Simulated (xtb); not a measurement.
**C2H5AlO2 (SMILES C[O][Al]1[CH2][O]1) at GFN0-xTB**

What is the energy difference between two shapes of C2H5AlO2 at GFN0-xTB? 

Program for the calculation: xtb 6.7.1.

5 further runs of the same task are left out: 1 that didn't finish, 4 set aside as unsound or not needed.

### Step 1. Starting point

The species is C2H5AlO2 (10 atoms), meant as a singlet with charge 0. As SMILES, `C[O][Al]1[CH2][O]1`. The shape was relaxed beforehand at GFN2-xTB. This is one conformer, not always the lowest.

Bond lengths: C1–O2 1.406 Å, O2–Al3 1.635 Å, Al3–C4 1.900 Å, Al3–O5 1.678 Å, C1–H6 1.092 Å, C1–H7 1.092 Å, C1–H8 1.092 Å, C4–H9 1.084 Å, C4–H10 1.085 Å. Some angles: C1–O2–Al3 173.9°, O2–Al3–C4 159.7°, O2–Al3–O5 148.0°, C4–Al3–O5 52.3°, O2–C1–H6 109.8°, O2–C1–H7 109.5°, O2–C1–H8 110.0°, Al3–C4–H9 124.7°, Al3–C4–H10 124.2°, H6–C1–H7 109.2°. A long bond or contact: C4–O5 1.590 Å.

### Step 2. Energy and gradient at GFN0-xTB

File .CHRG:

```
0
```

File .UHF:

```
0
```

File coord:

```
$coord
      1.270583816058     -2.759039826202      3.226663894098  c
      0.354597658655     -1.398824410327      1.136791206434  o
     -0.562142499471      0.449176561467     -1.163341858485  al
     -1.036182187559      3.438090232373     -3.094473772228  c
     -2.019911247077      0.736197613906     -3.963968887512  o
      3.287401581469     -3.125319771760      2.991604640908  h
      0.266708386325     -4.555490959043      3.372225718025  h
      0.976907148208     -1.674303015597      4.956579659816  h
     -2.659706372461      4.678754014700     -2.942371606183  h
      0.278781846535      4.114190776063     -4.514230678838  h
$end
```

Run with:

```bash
$ xtb --grad --gfn0 --parallel 1 -- coord > out.txt
```

The program printed:

```text
* xtb version 6.7.1
[...]
[WARNING] Please study the warnings concerning your input carefully
-1- prog_main_parseArguments: The use of '--gfn0' is discouraged, please use '--gfn 0' next time
########################################################################
[...]
          :  # basis functions                  36          :
[...]
          :  # electrons                        28          :
[...]
 Zeroth order Hamiltonian       ...        0 min,  0.000 sec ( 12.191%)
[...]
         ::                     SUMMARY                     ::
         :::::::::::::::::::::::::::::::::::::::::::::::::::::
         :: total energy             -14.716361471776 Eh    ::
         :: gradient norm              0.054002486151 Eh/a0 ::
         :: HOMO-LUMO gap              3.061951538691 eV    ::
         ::.................................................::
         :: H0 energy                -14.750961975992 Eh    ::
         :: repulsion energy           0.141393403343 Eh    ::
         :: electrostat energy        -0.083988511533 Eh    ::
         :: -> Gsolv                   0.000000000000 Eh    ::
         ::    -> Gsasa                0.000000000000 Eh    ::
         ::    -> Gshift               0.000000000000 Eh    ::
         :: dispersion energy         -0.001909061827 Eh    ::
         :: short-range corr.         -0.020895325768 Eh    ::
         :: add. restraining           0.000000000000 Eh    ::
         :: total charge              -0.000000000000 e     ::
         :::::::::::::::::::::::::::::::::::::::::::::::::::::
[...]
        14        2.0000           -0.3971790             -10.8078 (HOMO)
        15                         -0.2846544              -7.7458 (LUMO)
[...]
     #   Z          covCN         q      C6AA      α(0)
     1   6 c        3.634    -0.020    23.778     7.093
     2   8 o        1.586    -0.423    21.180     6.222
     3  13 al       2.325     0.420   149.602    24.847
     4   6 c        3.487    -0.161    28.267     7.975
     5   8 o        1.527    -0.338    19.643     5.989
     6   1 h        0.924     0.088     1.898     2.155
     7   1 h        0.924     0.093     1.849     2.127
     8   1 h        0.924     0.086     1.923     2.168
     9   1 h        0.925     0.128     1.553     1.949
    10   1 h        0.925     0.127     1.555     1.950
[...]
     #   Z sym  total        # sym  WBO       # sym  WBO       # sym  WBO
 ---------------------------------------------------------------------------
     1   6 c    3.943 --     6 h    0.984     8 h    0.984     7 h    0.984
                             2 o    0.976
     2   8 o    2.194 --     3 al   1.124     1 c    0.976
     3  13 al   2.844 --     2 o    1.124     5 o    0.870     4 c    0.785
     4   6 c    3.663 --     9 h    0.958    10 h    0.958     5 o    0.936
                             3 al   0.785
     5   8 o    1.869 --     4 c    0.936     3 al   0.870
     6   1 h    0.997 --     1 c    0.984
     7   1 h    0.998 --     1 c    0.984
     8   1 h    0.997 --     1 c    0.984
     9   1 h    1.005 --     4 c    0.958
    10   1 h    1.005 --     4 c    0.958
 ---------------------------------------------------------------------------
[...]
          | TOTAL ENERGY              -14.716361471776 Eh   |
          | GRADIENT NORM               0.054002486151 Eh/α |
          | HOMO-LUMO GAP               3.061951538691 eV   |
           -------------------------------------------------
[...]
```

Standard error:

```text
normal termination of xtb
```

Wall time 0.034 s (1 thread of Intel Xeon Platinum 8559C (Emerald Rapids), shared host).

### Step 3. The distorted shape: the energy at GFN0-xTB

.CHRG is that of step 2.

.UHF is that of step 2.

File input.xyz:

```xyz
10

C      0.62675600    -1.46073400     1.73597000
O      0.17340300    -0.64887500     0.68207400
Al    -0.34458500     0.22302800    -0.60019000
C     -0.59347100     1.77348400    -1.43864700
O     -0.92088000     0.27924800    -2.06441100
H      1.62158300    -1.56741300     1.44838500
H      0.15802200    -2.22548300     1.72966700
H      0.56704600    -0.83006700     2.55194300
H     -1.36300500     2.37050700    -1.56151900
H     -0.02799100     2.16510200    -2.28356200
```

Run with:

```bash
$ xtb input.xyz --scc --gfn 0 --pop > out.txt 2> xtb.err
```

The program printed, cut to the lines that bear on the results:

```text
* xtb version 6.7.1
[...]
          :  # basis functions                  36          :
[...]
          :  # electrons                        28          :
[...]
 Zeroth order Hamiltonian       ...        0 min,  0.000 sec ( 11.491%)
[...]
         ::                     SUMMARY                     ::
         :::::::::::::::::::::::::::::::::::::::::::::::::::::
         :: total energy             -14.640872034274 Eh    ::
         :: gradient norm              0.387888870797 Eh/a0 ::
         :: HOMO-LUMO gap              3.841243325212 eV    ::
         ::.................................................::
         :: H0 energy                -14.800356792906 Eh    ::
         :: repulsion energy           0.268953037948 Eh    ::
         :: electrostat energy        -0.090019368828 Eh    ::
         :: -> Gsolv                   0.000000000000 Eh    ::
         ::    -> Gsasa                0.000000000000 Eh    ::
         ::    -> Gshift               0.000000000000 Eh    ::
         :: dispersion energy         -0.001957621989 Eh    ::
         :: short-range corr.         -0.017491288498 Eh    ::
         :: add. restraining           0.000000000000 Eh    ::
         :: total charge              -0.000000000000 e     ::
         :::::::::::::::::::::::::::::::::::::::::::::::::::::
[...]
        14        2.0000           -0.4081880             -11.1074 (HOMO)
        15                         -0.2670249              -7.2661 (LUMO)
[...]
          | TOTAL ENERGY              -14.640872034274 Eh   |
          | GRADIENT NORM               0.387888870797 Eh/α |
          | HOMO-LUMO GAP               3.841243325212 eV   |
           -------------------------------------------------
[...]
```

Standard error:

```text
normal termination of xtb
```

It took 0.03 s on 1 thread of Intel Xeon Platinum 8559C (Emerald Rapids), shared host.

### Step 4. What came out

At GFN0-xTB:

| quantity | value |
| --- | --- |
| first shape: total energy | -14.71636 Eh |
| first shape: dipole moment | 5.34 D |
| first shape: HOMO energy | -10.81 eV |
| first shape: LUMO energy | -7.75 eV |
| first shape: HOMO–LUMO gap | 3.06 eV |
| first shape: dispersion energy | -5.01 kJ/mol |
| first shape: largest force on an atom | 1.815 eV/Å |
| first shape: mean polarisability (D4 model) | 62.5 bohr³ |
| distorted shape: total energy | -14.64087 Eh |
| distorted shape: dipole moment | 3.98 D |
| distorted shape: HOMO energy | -11.11 eV |
| distorted shape: LUMO energy | -7.27 eV |
| distorted shape: HOMO–LUMO gap | 3.84 eV |
| distorted shape: dispersion energy | -5.14 kJ/mol |
| distorted shape: mean polarisability (D4 model) | 62.3 bohr³ |
| energy change with the atoms displaced | 2.054 eV |

With the atoms displaced the energy rises by 2.05 eV (47 kcal/mol). The first shape isn't relaxed at this level, so the change isn't measured from a minimum. The largest force (first shape) is 1.81 eV/Å: the shape isn't a stationary point for this species at this level.
